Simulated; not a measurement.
**Ag3F: a trial structure relaxed**

Aim: relax Ag3F from this start, anti-AlF3 type (R-3c, No. 167), and see where it ends.

Method: DFT PBE, scalar-relativistic, plane waves, PAW.

1 further run of the same task is left out (set aside as unsound or not needed).

### Step 1. Starting point

Symmetry: R-3c, No. 167, trigonal system. Conventional cell: a = 5.770 Å, b = 5.770 Å, c = 14.566 Å, α = 90.00°, β = 90.00°, γ = 120.00°. Ag (site symmetry 2) is surrounded by 2 F at 2.10 Å. F (site symmetry -3) has 6 Ag at 2.10 Å as nearest neighbours.

Structure file:

```
CELL_PARAMETERS angstrom
2.88508 1.66570 4.85526
-2.88508 1.66570 4.85526
0.00000 -3.33141 4.85526
ATOMIC_POSITIONS crystal
Ag 0.17750 0.32250 0.75000
Ag 0.75000 0.17750 0.32250
Ag 0.32250 0.75000 0.17750
Ag 0.82250 0.67750 0.25000
Ag 0.25000 0.82250 0.67750
Ag 0.67750 0.25000 0.82250
F 0.50000 0.50000 0.50000
F 0.00000 0.00000 0.00000
```

### Step 2. A first look at the start

Input file input.yaml:

```yaml
crystal:
  lattice:
    - [2.8850816, 1.6657026383, 4.8552571747]
    - [-2.8850816, 1.6657026383, 4.8552571747]
    - [0.0, -3.3314052767, 4.8552571747]
  atoms:
    - { symbol: Ag, position: [0.1775, 0.3225, 0.75] }
    - { symbol: Ag, position: [0.75, 0.1775, 0.3225] }
    - { symbol: Ag, position: [0.3225, 0.75, 0.1775] }
    - { symbol: Ag, position: [0.8225, 0.6775, 0.25] }
    - { symbol: Ag, position: [0.25, 0.8225, 0.6775] }
    - { symbol: Ag, position: [0.6775, 0.25, 0.8225] }
    - { symbol: F, position: [0.5, 0.5, 0.5] }
    - { symbol: F, position: [0.0, 0.0, 0.0] }
basis:
  ecutwfc: 420
kpoints:
  mp_grid: { grid: [6, 6, 6] }
hamiltonian:
  xc: pbe
scf:
  occupations: { method: gaussian, width: 0.1 }
  lower_state_search: "off"
output:
  forces: true
  stress: true
  eigenvalues: true
```

Launch:

```console
dft run input.yaml --threads 1 --pin off --max-ram 2560MiB --backend cpu --events-out ev --progress --plain --runs-dir out
```

Log (excerpt; [...] marks lines left out):

```text
Warning: RAYON_NUM_THREADS=1 ignored (pool sized by the plan → 1); use --threads N
[...]
Pseudopotentials: kind: paw
Pseudopotential: Ag, paw, valence charge 19, recommended cutoff 420 eV (normal), Ag.paw
Pseudopotential: F, paw, valence charge 7, recommended cutoff 420 eV (normal), F.paw
Functional definition: PBE
[...]
Crystal: 8 atoms, lattice volume = 139.997 Å³
Basis set: ecut = 420 eV, 2729 PW (Γ), exchange–correlation on 80×80×80 points (8 copies of the dense FFT grid, shifted against one another)
Bands: 77, of which v1, the nominal top of the filled ones, is band 64 counted from 1 (63 counted from 0)
Symmetry: 12 space group operations
Space group: R-3c (ITA 167), of the structure as read, at distance tolerance 5.2e-5 Å
[...]
Entropy (-TS):   -0.018021 eV (-2.253 meV/atom)
Fermi energy:    13.349445 eV
[...]
--- Forces (eV/Å), atoms counted from 1 ---
  atom   1  Ag    -1.36983667     0.00000000    -0.00000000
  atom   2  Ag     0.68491834    -1.18631336    -0.00000000
  atom   3  Ag     0.68491834     1.18631336     0.00000000
  atom   4  Ag     1.36983667     0.00000000    -0.00000000
  atom   5  Ag    -0.68491834     1.18631336     0.00000000
  atom   6  Ag    -0.68491834    -1.18631336    -0.00000000
  atom   7  F     -0.00000000     0.00000000    -0.00000000
  atom   8  F     -0.00000000    -0.00000000     0.00000000
[...]
--- Stress (GPa, compression-positive) ---
       26.366517      -0.000000      -0.000000
        0.000000      26.366517       0.000000
        0.000000       0.000000      25.927281
  P = ⅓ Tr σ = 26.2201 GPa (262.201 kbar)
--- Band table (eV; the first three rows and the last of 32) ---
[...]
```

It took 19 s on 1 thread of Arm Neoverse V1, shared host; peak memory 0.53 GiB.

The probe gives pressure 26.2 GPa, largest force 1.37 eV/Å, gap on this mesh none (metal). With stress or forces this large, a rough relaxation on a coarse mesh goes ahead of the careful one.

[end of part 1 of 3]
